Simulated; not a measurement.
# GaP (oS24): the structure under pressure

Aim: for GaP (oS24), follow the structure under pressure.

Program: an electronic-structure code. Level of theory: DFT PBE, scalar-relativistic, plane waves, PAW. These are calculated values, not measurements.

## (1) The system as given

It takes space group Cmcm (No. 63, orthorhombic). The conventional cell has a = 4.621 Å, b = 4.927 Å, c = 13.335 Å, α = 90.00°, β = 90.00°, γ = 90.00°. Around Ga (site symmetry m) lie 6 P at 2.33 to 2.56 Å and 2 Ga at 2.61 to 2.64 Å. Ga (site symmetry m2m) has 6 P at 2.31 to 2.58 Å and 2 Ga at 2.61 Å as nearest neighbours. Around P (site symmetry m) lie 1 P at 2.17 Å and 6 Ga at 2.33 to 2.58 Å. P (site symmetry m2m) has 6 Ga at 2.31 to 2.58 Å as nearest neighbours.

Structure file:

```
Ga P
1.0
     2.31050   -2.46350    0.00000
     2.31050    2.46350    0.00000
     0.00000    0.00000   13.33500
Ga P
6 6
Cartesian
  2.3105 -1.9393 7.8797
  2.3105 1.9393 5.4553
  2.3105 1.9393 1.2122
  2.3105 -1.9393 12.1228
  2.3105 0.4183 3.3338
  2.3105 -0.4183 10.0013
  2.3105 -0.5469 0.9375
  2.3105 0.5469 12.3975
  2.3105 0.5469 7.6050
  2.3105 -0.5469 5.7300
  2.3105 -1.9294 3.3338
  2.3105 1.9294 10.0013
```

## (2) Cell and atoms relaxed at 30.7 GPa

File input.yaml:

```yaml
crystal:
  lattice:
    - [2.3105, -2.4635, 0.0]
    - [2.3105, 2.4635, 0.0]
    - [0.0, 0.0, 13.335]
  atoms:
    - { symbol: Ga, position: [0.8936, 0.1064, 0.5909] }
    - { symbol: Ga, position: [0.1064, 0.8936, 0.4091] }
    - { symbol: Ga, position: [0.1064, 0.8936, 0.0909] }
    - { symbol: Ga, position: [0.8936, 0.1064, 0.9091] }
    - { symbol: Ga, position: [0.4151, 0.5849, 0.25] }
    - { symbol: Ga, position: [0.5849, 0.4151, 0.75] }
    - { symbol: P, position: [0.611, 0.389, 0.0703] }
    - { symbol: P, position: [0.389, 0.611, 0.9297] }
    - { symbol: P, position: [0.389, 0.611, 0.5703] }
    - { symbol: P, position: [0.611, 0.389, 0.4297] }
    - { symbol: P, position: [0.8916, 0.1084, 0.25] }
    - { symbol: P, position: [0.1084, 0.8916, 0.75] }
scf:
  occupations: { method: gaussian, width: 0.1 }
output:
  forces: true
  stress: true
  eigenvalues: true
  write_density: true
  write_potential: true
  elf: true
  volumetric_format: npy
hamiltonian:
  xc: pbe
basis:
  ecutwfc: 500
kpoints:
  mp_grid: { grid: [12, 12, 4] }
relax:
  f_tol: 0.005
  max_steps: 60
  cell: { stress_tol: 0.05, p_target: 30.7 }
```

Command:

```console
$ dft run input.yaml --threads 4 --pin off --max-ram 10240MiB --backend cpu --events-out ev --progress --plain --runs-dir out
```

Log:

```text
Warning: RAYON_NUM_THREADS=4 ignored (pool sized by the plan → 4); use --threads N
Engine: dft, x86_64-unknown-linux-gnu
Pseudopotentials: kind: paw
Pseudopotential: Ga, paw, valence charge 13, recommended cutoff 420 eV (normal), Ga.paw
Pseudopotential: P, paw, valence charge 5, recommended cutoff 420 eV (normal), P.paw
Functional definition: PBE
  parameter kappa = 0.804
  parameter beta = 0.06672455060314922
  exchange = pbe_x(kappa = kappa, mu = beta*pi^2/3)
  correlation = pbe_c(beta = beta)
Crystal: 12 atoms, lattice volume = 151.803 Å³
Basis set: ecut = 500 eV, 3817 PW (Γ), exchange–correlation on 50×50×200 points (8 copies of the dense FFT grid, shifted against one another)
Bands: 66, of which v1, the nominal top of the filled ones, is band 54 counted from 1 (53 counted from 0)
Symmetry: 8 space group operations
Space group: Cmcm (ITA 63), of the structure as read, at distance tolerance 5.3e-5 Å
k-points: 129 of 576
Non-local potential: Ga, projectors of the file, l = 0: 2, l = 1: 2, l = 2: 3, l = 3: 1
Non-local potential: P, projectors of the file, l = 0: 2, l = 1: 2, l = 2: 2
PAW form: soft (Blöchl's): semilocal exchange-correlation on the pseudo side does not see the compensation charge
PAW one-centre angular grid: Ga, 590 points (default); XC on 64 Gauss nodes
PAW one-centre angular grid: P, 110 points (default); XC on 64 Gauss nodes
Initial density: superposition of atomic densities (neutral atoms: chi_scale 0, normalization atom), corrected by the library's trained network
Initial wavefunctions: pseudopotential atomic-orbital guess
Functional: x = pbe(κ = 0.804, μ = 0.2195149727645171), c = pbe(β = 0.06672455060314922)
SCF iter   1: F=—  HF=-27226.845589 eV  |F-HF|=—  |Δ(HF+E_count)|=         —  Δρ=3.04e-3  dr2=1.22e-2  ethr=1.77e-3  ⟨swp⟩=7.4  Hψ=35571  notcnv=0  defer=61
preconditioner: auto → Kerker (q_TF=auto, 2.578 Å⁻¹)  [metal: Δε(μ)=0.013 eV  Ē_g=14.612 eV  σ=0.100 eV  W_gap=0.07  n_scr=40 (ndim 8)  ℏωp=31.3 eV  f_vac=0.000  D(μ)=3.23/eV (n_scr^D=20)]
SCF iter   2: F=—  HF=-27226.844582 eV  |F-HF|=—  |Δ(HF+E_count)|=   1.01e-3  Δρ=1.89e-3  dr2=5.30e-3  ethr=1.13e-5  ⟨swp⟩=2.4  Hψ=16058  notcnv=0  defer=80
SCF iter   3: F=—  HF=-27226.843547 eV  |F-HF|=—  |Δ(HF+E_count)|=   1.03e-3  Δρ=6.13e-4  dr2=3.90e-4  ethr=4.90e-6  ⟨swp⟩=2.0  Hψ=14681  notcnv=0  defer=80
SCF iter   4: F=—  HF=-27226.843096 eV  |F-HF|=—  |Δ(HF+E_count)|=   4.51e-4  Δρ=1.97e-4  dr2=5.43e-5  ethr=3.61e-7  ⟨swp⟩=2.0  Hψ=14854  notcnv=0  defer=80
SCF iter   5: F=—  HF=-27226.843102 eV  |F-HF|=—  |Δ(HF+E_count)|=   5.52e-6  Δρ=9.18e-5  dr2=1.29e-5  ethr=5.03e-8  ⟨swp⟩=2.6  Hψ=14421  notcnv=0  defer=80
SCF iter   6: F=—  HF=-27226.843101 eV  |F-HF|=—  |Δ(HF+E_count)|=   9.82e-7  Δρ=9.83e-6  dr2=1.70e-7  ethr=1.20e-8  ⟨swp⟩=2.1  Hψ=10007  notcnv=0  defer=80
SCF iter   7: F=-27226.843101 eV  HF=-27226.843101 eV  |F-HF|=6.93e-8  |Δ(HF+E_count)|=   4.68e-8  Δρ=5.51e-6  dr2=2.70e-8  ethr=9.26e-11  ⟨swp⟩=12.6  Hψ=58832  notcnv=0
SCF 1 converged in 7 iterations: F = -27226.843101 eV  dr2 = 2.70e-8
relax step   1: F+E_penalty+E_count = -27226.84310100 eV  Δ(F+E_penalty+E_count) = +0.000e0 eV  max|allowed force component| = 3.609e-1 eV/Å  Δτ_max = 0.0000 Å  P = +44.060 GPa  Ω = 151.803 Å³  (7 SCF iters, dr2 threshold 1.00e-7 eV, accepted)
[... from here on, the SCF cycles and remarks between the steps are left out ...]
relax step   2: F+E_penalty+E_count = -27228.78264382 eV  Δ(F+E_penalty+E_count) = -1.940e0 eV  max|allowed force component| = 1.270e-1 eV/Å  Δτ_max = 0.0129 Å  P = +31.875 GPa  Ω = 160.048 Å³  energy of the carried Pulay correction = -1.253e-3 eV  (6 SCF iters, dr2 threshold 1.20e-6 eV, accepted)
relax step   3: F+E_penalty+E_count = -27228.95448511 eV  Δ(F+E_penalty+E_count) = -1.718e-1 eV  max|allowed force component| = 5.280e-2 eV/Å  Δτ_max = 0.0077 Å  P = +30.765 GPa  Ω = 160.904 Å³  energy of the carried Pulay correction = -1.380e-3 eV  (5 SCF iters, dr2 threshold 1.20e-6 eV, accepted)
relax step   4: F+E_penalty+E_count = -27228.98689584 eV  Δ(F+E_penalty+E_count) = -3.241e-2 eV  max|allowed force component| = 2.456e-2 eV/Å  Δτ_max = 0.0223 Å  P = +30.865 GPa  Ω = 161.049 Å³  energy of the carried Pulay correction = -1.401e-3 eV  (5 SCF iters, dr2 threshold 7.89e-7 eV, accepted)
relax step   5: F+E_penalty+E_count = -27229.00687066 eV  Δ(F+E_penalty+E_count) = -1.997e-2 eV  max|allowed force component| = 8.825e-3 eV/Å  Δτ_max = 0.0069 Å  P = +30.706 GPa  Ω = 161.151 Å³  energy of the carried Pulay correction = -1.416e-3 eV  (4 SCF iters, dr2 threshold 4.60e-7 eV, accepted)
relax step   6: F+E_penalty+E_count = -27229.00569048 eV  Δ(F+E_penalty+E_count) = +1.180e-3 eV  max|allowed force component| = 1.902e-3 eV/Å  Δτ_max = 0.0029 Å  P = +30.696 GPa  Ω = 161.145 Å³  energy of the carried Pulay correction = -1.415e-3 eV  (6 SCF iters, dr2 threshold 4.87e-9 eV, accepted)
relax step   7: F+E_penalty+E_count = -27229.00738644 eV  Δ(F+E_penalty+E_count) = -1.696e-3 eV  max|allowed force component| = 1.883e-3 eV/Å  Δτ_max = 0.0000 Å  P = +30.705 GPa  Ω = 161.145 Å³  stress off target by 1.91e-2 GPa  SCF on the basis re-selected at this cell (its energy is not comparable with the rows above)  (6 SCF iters)
basis re-selected at this cell: Δ(F+E_penalty+E_count) = -1.696e-3 eV, ΔP = +0.009 GPa vs the last step (what re-selecting the basis moved, of the pressure what is left beyond the Pulay correction that the steps carried, after the strain that the cell walked since its last selection, with what the two solves' SCF thresholds leave and, on support functions, any second-order correction that the steps lacked; it is no measure of the basis error at this ecutwfc). The dense FFT grid was sized anew with the basis: this SCF ran on 27×27×100 points, the steps before it on 25×25×100, so part of this shift can come from that change (see relax.cell in the input reference). This SCF's stress stands 1.91e-2 GPa from its target on what of the cell is left free (relax.cell.stress_tol is 5.00e-2 GPa) and its largest allowed force component is 1.88e-3 eV/Å (relax.f_tol is 5.00e-3 eV/Å): within both
SCF converged after 6 iterations
Free energy (F): -27229.007386 eV
Harris-Foulkes:  -27229.007386 eV  (|F-HF|=2.55e-11)
Internal energy: -27228.990073 eV  (E = F + TS)
E sigma→0 (E₀):  -27228.998730 eV
Entropy (-TS):   -0.017313 eV (-1.443 meV/atom)
Fermi energy:    13.824965 eV
--- Per-component energies (eV) ---
  E_band       = 247.767423
  E_kinetic    = 1161.347337
  E_local      = -10840.505321  (includes V_loc(G=0)·N_el)
  E_nonlocal   = 2753.016360
  E_hartree    = 5209.219860
  E_xc         = -807.272757
  E_vxc        = -744.366021  (∫ρ·V_xc dr)
  E_paw        = -15342.575588  (= ΣΔE_a)
  E_vpaw       = -2500.164112  (= ΣTr[D̂ρ^β])
  E_aug_tail   = -0.000254  (compensation charges beyond the density's cutoff)
  E_ewald      = -9362.219711
  E_smearing   = -0.017313  (= −TS)
  E_closure    = 0.000000  (closes the sum)
  Σ components = -27229.007386   (vs F -27229.007386, Δ=0.00e0)
--- Forces (eV/Å), atoms counted from 1 ---
  atom   1  Ga     0.00000000     0.00120952     0.00104265
  atom   2  Ga     0.00000000    -0.00120952    -0.00104265
  atom   3  Ga     0.00000000    -0.00120952     0.00104265
  atom   4  Ga     0.00000000     0.00120952    -0.00104265
  atom   5  Ga     0.00000000    -0.00145678    -0.00000000
  atom   6  Ga     0.00000000     0.00145678     0.00000000
  atom   7  P      0.00000000     0.00188280    -0.00045189
  atom   8  P     -0.00000000    -0.00188280     0.00045189
  atom   9  P      0.00000000    -0.00188280    -0.00045189
  atom  10  P      0.00000000     0.00188280     0.00045189
  atom  11  P      0.00000000     0.00182235     0.00000000
  atom  12  P      0.00000000    -0.00182235    -0.00000000
  max |Σ_I F_I| component: 1.73e-17 eV/Å
--- Stress (GPa, compression-positive) ---
       30.719130       0.000000      -0.000000
        0.000000      30.691914      -0.000000
       -0.000000      -0.000000      30.704951
  P = ⅓ Tr σ = 30.7053 GPa (307.053 kbar)
--- Band table (eV; the first three rows and the last of 129) ---
  k-point 0: bands = ["-2.4387", "-2.1810", "-2.0317", "-1.9984", "-1.8603", "-1.7633", "-1.7595", "-1.7345", "-1.7227", "-1.7040", "-1.7039", "-1.6863", "-1.6822", "-1.6658", "-1.6418", "-1.6391", "-1.6375", "-1.6306", "-1.6287", "-1.6198", "-1.5992", "-1.5947", "-1.5492", "-1.5460", "-1.5394", "-1.5323", "-1.5250", "-1.5104", "-1.5096", "-1.4885", "-1.4714", "-1.4430", "-1.1038", "0.6204", "1.3088", "4.1187", "5.4889", "9.1181", "9.3416", "9.5300", "9.5347", "9.8329", "9.9871", "10.0049", "10.2006", "10.2923", "10.3971", "10.5770", "11.0892", "11.1956", "11.2764", "12.7300", "12.8515", "13.0338", "13.6169", "13.6806", "15.5417", "15.9361", "16.3575", "16.5995", "16.9982", "17.2457", "17.2906", "17.3327", "17.8745", "19.1718"]
[... 3 lines left out ...]
--- Relaxed structure (6 steps of the walk, 6 accepted, 1 SCFs on fresh bases) ---
  F+E_penalty+E_count = -27229.00738644 eV   max|allowed force component| = 1.883e-3 eV/Å   (the final SCF, on the basis selected at the relaxed cell)
  cell:  # Å, volume = 161.1447 Å³
    - [2.362976855807812, -2.500535420339159, -5.810073517552679e-18]
    - [2.362976855807812, 2.500535420339159, -5.810073517552681e-18]
    - [-3.3532711688623665e-17, -3.8514976830072406e-33, 13.636202610818778]
  atoms:
    - { symbol: Ga, position: [0.8998530497039308, 0.10014695029606918, 0.5910603438536155] }
    - { symbol: Ga, position: [0.10014695029606918, 0.8998530497039308, 0.40893965614638444] }
    - { symbol: Ga, position: [0.10014695029606918, 0.8998530497039308, 0.09106034385361551] }
    - { symbol: Ga, position: [0.8998530497039308, 0.10014695029606918, 0.9089396561463843] }
    - { symbol: Ga, position: [0.4179419894591822, 0.5820580105408176, 0.24999999999999997] }
    - { symbol: Ga, position: [0.5820580105408176, 0.4179419894591822, 0.7499999999999999] }
    - { symbol: P, position: [0.603620198671321, 0.3963798013286789, 0.07149381982986716] }
    - { symbol: P, position: [0.3963798013286789, 0.603620198671321, 0.9285061801701326] }
    - { symbol: P, position: [0.3963798013286789, 0.603620198671321, 0.5714938198298671] }
    - { symbol: P, position: [0.603620198671321, 0.3963798013286789, 0.4285061801701328] }
    - { symbol: P, position: [0.8951752661783767, 0.10482473382162322, 0.24999999999999997] }
    - { symbol: P, position: [0.10482473382162322, 0.8951752661783767, 0.7499999999999999] }
```

Run time: 5.1 min. Hardware: 4 threads of Intel Xeon at 2.70GHz, shared host; peak memory 1.5 GiB.

Relaxation path:

| step | E - E(step 1) (eV/cell) | largest force component (eV/Å) | pressure (GPa) | volume (Å³) |
| --- | --- | --- | --- | --- |
| 1 | 0.0000 | 0.3609 | 44.06 | 151.80 |
| 2 | -1.9395 | 0.1270 | 31.88 | 160.05 |
| 3 | -2.1114 | 0.0528 | 30.77 | 160.90 |
| 4 | -2.1438 | 0.0246 | 30.87 | 161.05 |
| 5 | -2.1638 | 0.0088 | 30.71 | 161.15 |
| 6 | -2.1626 | 0.0019 | 30.70 | 161.14 |
| 7 | -2.1643 | 0.0019 | 30.71 | 161.14 |

Step 1 is the start. Step 7 repeats the geometry before it on a plane-wave basis chosen anew for that cell, so its energy need not be comparable with the rows above.

Lengths and angles in the start's conventional setting:

«Before» is this run's own start.

|  | before | after | change |
| --- | --- | --- | --- |
| a (Å) | 4.621 | 4.726 | +2.3 % |
| b (Å) | 4.927 | 5.001 | +1.5 % |
| c (Å) | 13.335 | 13.636 | +2.3 % |
| volume (Å³/atom) | 12.65 | 13.43 | +6.2 % |
| shortest distance (Å) | 2.171 | 2.208 | +1.7 % |
| space group (0.01 Å) | Cmcm | Cmcm | same |

Forces and stress were held to the start's 8 operations: a distortion of lower symmetry was not tested.

Axes a, b and c in the maps are those of this run's conventional cell (a, b, c = 4.726, 5.001, 13.636 Å).

Density in a lattice plane of the grid's cell (edges 5.00 and 13.64 Å, at 0.000 of the third edge), which holds Ga and P.

Values in e/Å³, 12 rows by 6 columns:
```
 3.84 15.45  0.37  0.64  0.34  0.44
 0.48  0.34  0.27  0.33  0.26  0.34
 0.60  0.33  8.90  8.07  0.52  0.30
 0.48  0.34  0.27  0.33  0.26  0.34
 3.81 15.30  0.37  0.64  0.34  0.44
 0.25  0.27  0.47  0.75  0.47  0.27
 3.81  0.44  0.34  0.64  0.37 15.30
 0.48  0.34  0.26  0.33  0.27  0.34
 0.60  0.30  0.52  8.07  8.90  0.33
 0.48  0.34  0.26  0.33  0.27  0.34
 3.84  0.44  0.34  0.64  0.37 15.45
 0.26  0.28  0.47  0.75  0.47  0.28
```
Columns run along the first of these edges and rows up along the second, over one cell in 6 and 12 even steps from the bottom left corner. Atoms in the plane (fractional): Ga at (0.10, 0.59), Ga at (0.90, 0.41), Ga at (0.90, 0.09), Ga at (0.10, 0.91), Ga at (0.58, 0.25), Ga at (0.42, 0.75), P at (0.40, 0.07), P at (0.60, 0.93), P at (0.60, 0.57), P at (0.40, 0.43), P at (0.10, 0.25), P at (0.90, 0.75).

ELF in the same plane.

Ten even steps from ' ' (0.01) to '@' (0.85):
```
::..::****  @@++
....::##%%..@@==
--::--++##**====
@@**--::::==%%%%
==**::..  ++@@  
@@**--::::==%%%%
--::--++##**==++
..::::##%%..@@==
::..::****  @@++
==--++%%@@%%++--
::++@@  ****::..
..==@@..%%##::::
--++==**##++--::
@@%%%%==::::--**
==  @@++  ..::**
@@%%%%==::::--**
--====**##++--::
..==@@..%%##::..
::++@@  ****::..
====++%%@@%%++==
```
Columns run along the first of these edges and rows up along the second, over one cell in 8 and 20 even steps from the bottom left corner. Atoms in the plane (fractional): Ga at (0.10, 0.59), Ga at (0.90, 0.41), Ga at (0.90, 0.09), Ga at (0.10, 0.91), Ga at (0.58, 0.25), Ga at (0.42, 0.75), P at (0.40, 0.07), P at (0.60, 0.93), P at (0.60, 0.57), P at (0.40, 0.43), P at (0.10, 0.25), P at (0.90, 0.75).

Both are smooth fields of the valence electrons: close to the nuclei they are not physical.

Outside the cores ELF peaks at 0.90 on the P–Ga line, 0.8 Å from P; 0.85 in the shell around P, 0.8 Å from P; 0.84 on the P–P line, 0.8 Å from P.

[end of part 1 of 3]
